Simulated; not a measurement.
# HF/3-21G run of C3H9BO3 (SMILES COB(OC)OC)

Aim: the vertical ionisation energy of C3H9BO3 at HF/3-21G, from 2 runs. 

Program for the calculation: unnamed code.

54 further runs of the same task are left out: 54 set aside as unsound or not needed. Runs told in other sessions of the task aren't counted.

## Step 1: The molecule

The species is C3H9BO3 (16 atoms), meant as a singlet with charge 0. As SMILES, `COB(OC)OC`. Geometry: relaxed at PBE0-D4/def2-TZVP.

Bond lengths: C1–O2 1.412 Å, O2–B3 1.363 Å, B3–O4 1.363 Å, O4–C5 1.412 Å, B3–O6 1.363 Å, O6–C7 1.412 Å, C1–H8 1.093 Å, C1–H9 1.093 Å, C1–H10 1.090 Å, C5–H11 1.093 Å, C5–H12 1.090 Å, C5–H13 1.093 Å, C7–H14 1.090 Å, C7–H15 1.093 Å, C7–H16 1.093 Å. Some angles: C1–O2–B3 120.2°, O2–B3–O4 120.0°, O2–B3–O6 120.0°, O4–B3–O6 120.0°, B3–O4–C5 120.2°, B3–O6–C7 120.2°, O2–C1–H8 111.3°, O2–C1–H9 111.3°, O2–C1–H10 107.6°, O4–C5–H11 111.3°.

## Step 2: The energy at HF/3-21G

Input file in.yaml:

```yaml
crystal:
  periodic: [false, false, false]
  atoms:
    - {symbol: C, position_ang: [1.447870, -1.887560, -0.352660]}
    - {symbol: O, position_ang: [0.682100, -1.066760, 0.503320]}
    - {symbol: B, position_ang: [-0.000010, -0.000060, 0.000010]}
    - {symbol: O, position_ang: [0.055870, 0.276970, -1.332890]}
    - {symbol: C, position_ang: [-0.649010, 1.381340, -1.858490]}
    - {symbol: O, position_ang: [-0.737990, 0.789670, 0.829590]}
    - {symbol: C, position_ang: [-0.798850, 0.506220, 2.211120]}
    - {symbol: H, position_ang: [0.822960, -2.352490, -1.119780]}
    - {symbol: H, position_ang: [2.235300, -1.315710, -0.850730]}
    - {symbol: H, position_ang: [1.903440, -2.666920, 0.258790]}
    - {symbol: H, position_ang: [-1.723480, 1.287510, -1.680110]}
    - {symbol: H, position_ang: [-0.465400, 1.408420, -2.932900]}
    - {symbol: H, position_ang: [-0.306990, 2.318880, -1.412170]}
    - {symbol: H, position_ang: [-1.437640, 1.258810, 2.674120]}
    - {symbol: H, position_ang: [0.193290, 0.546900, 2.668450]}
    - {symbol: H, position_ang: [-1.221450, -0.485240, 2.394340]}
basis:
  gaussian:
    orbitals: 3-21G.json
accuracy: high
hamiltonian:
  xc: hf
output:
  orbitals: {seedname: orbitals}
```

The basis set 3-21G is read from a file made from the Basis Set Exchange's data (not shown).

Launch:

```console
$ dft run in.yaml --threads 1 --pin off --max-ram 3480MiB --events-out events.jsonl --progress --plain --runs-dir runs
```

Output:

```text
Warning: RAYON_NUM_THREADS=1 ignored (pool sized by the plan → 1); use --threads N
Functional definition: HF
  name "HF"
  exchange = exact_x
  correlation = 0
1995 factors; integrals over basis functions are off by at most 2.3e-8 eV
mean field evaluation 1: about -9962.1931 eV, gradient 3.7e1 eV
mean field evaluation 2: about -9962.8315 eV, gradient 3.8e1 eV
mean field evaluation 4: about -9965.6532 eV, gradient 3.1e0 eV
mean field evaluation 8: about -9965.6878 eV, gradient 9.7e-2 eV
mean field evaluation 16: about -9965.6879 eV, gradient 3.8e-8 eV
mean field -9965.68785326 eV, -366.2322736214 hartree, gradient 3.8e-8 eV, S^2 0.000000; 0 other end points of the search recorded, 0 dependent functions left out
reference -9965.68785326 eV, -366.2322736214 hartree; 28, 28 occupied and 53, 53 virtual orbitals, 1995 factors
Total energy: -9965.68785326 eV, -366.2322736214 hartree
```

Wall time 3.3 s (1 thread of Arm Neoverse V1, shared host); peak memory 0.23 GiB.

## Step 3: The doublet cation at the same level

Input file input.yaml:

```yaml
crystal:
  periodic: [false, false, false]
  atoms:
    - {symbol: C, position_ang: [1.447870, -1.887560, -0.352660]}
    - {symbol: O, position_ang: [0.682100, -1.066760, 0.503320]}
    - {symbol: B, position_ang: [-0.000010, -0.000060, 0.000010]}
    - {symbol: O, position_ang: [0.055870, 0.276970, -1.332890]}
    - {symbol: C, position_ang: [-0.649010, 1.381340, -1.858490]}
    - {symbol: O, position_ang: [-0.737990, 0.789670, 0.829590]}
    - {symbol: C, position_ang: [-0.798850, 0.506220, 2.211120]}
    - {symbol: H, position_ang: [0.822960, -2.352490, -1.119780]}
    - {symbol: H, position_ang: [2.235300, -1.315710, -0.850730]}
    - {symbol: H, position_ang: [1.903440, -2.666920, 0.258790]}
    - {symbol: H, position_ang: [-1.723480, 1.287510, -1.680110]}
    - {symbol: H, position_ang: [-0.465400, 1.408420, -2.932900]}
    - {symbol: H, position_ang: [-0.306990, 2.318880, -1.412170]}
    - {symbol: H, position_ang: [-1.437640, 1.258810, 2.674120]}
    - {symbol: H, position_ang: [0.193290, 0.546900, 2.668450]}
    - {symbol: H, position_ang: [-1.221450, -0.485240, 2.394340]}
basis:
  gaussian: {orbitals: 3-21G.json}
total_charge: 1
magnetization: {spin_polarized: true, initial_magnetization: 1}
hamiltonian: {xc: hf}
accuracy: high
output: {orbitals: {seedname: orbitals}}
```

The basis set 3-21G is read from a file made from the Basis Set Exchange's data (not shown).

Launch:

```console
$ dft run input.yaml --threads 1 --pin off --max-ram 3480MiB --events-out events.jsonl --progress --plain --runs-dir runs
```

Output:

```text
Warning: RAYON_NUM_THREADS=1 ignored (pool sized by the plan → 1); use --threads N
[... 4 set-up lines as earlier in the session ...]
1991 factors; integrals over basis functions are off by at most 2.3e-8 eV
mean field evaluation 1: about -9949.5391 eV, gradient 3.3e1 eV
mean field evaluation 2: about -9950.1552 eV, gradient 3.3e1 eV
mean field evaluation 4: about -9955.2428 eV, gradient 4.2e0 eV
mean field evaluation 8: about -9956.0207 eV, gradient 8.0e-1 eV
mean field evaluation 16: about -9956.0537 eV, gradient 4.5e-4 eV
mean field evaluation 32: about -9955.7419 eV, gradient 8.6e-1 eV
mean field evaluation 64: about -9955.7605 eV, gradient 5.5e-1 eV
mean field evaluation 96: about -9956.0536 eV, gradient 6.4e-5 eV
mean field evaluation 128: about -9955.9203 eV, gradient 3.1e0 eV
mean field -9956.05367522 eV, -365.8782241089 hartree, gradient 4.3e-8 eV, S^2 0.763085; 2 other end points of the search recorded, 0 dependent functions left out
reference -9956.05367522 eV, -365.8782241089 hartree; 28, 27 occupied and 53, 54 virtual orbitals, 1991 factors
Total energy: -9956.05367522 eV, -365.8782241089 hartree
```

It took 13 s on 1 thread of Arm Neoverse V1, shared host; peak memory 0.39 GiB.

## Step 4: What came out

Level: HF/3-21G.

| quantity | value |
| --- | --- |
| singlet C3H9BO3: total energy | -366.23227 Eh |
| singlet C3H9BO3: HOMO energy | -11.75 eV |
| singlet C3H9BO3: LUMO energy | 6.64 eV |
| singlet C3H9BO3: HOMO–LUMO gap | 18.39 eV |
| doublet cation: total energy | -365.87822 Eh |
| doublet cation: HOMO energy (highest over α and β) | -16.32 eV |
| doublet cation: LUMO energy (lowest over α and β) | -7.41 eV |
| doublet cation: ⟨S²⟩ | 0.763 |
| vertical ionisation energy (to the doublet cation) | 9.634 eV |

What this shows: Removing an electron at fixed nuclei costs 9.63 eV (222 kcal/mol). −ε(HOMO) before ionisation, 11.75 eV, is 2.11 eV above this ionisation energy.
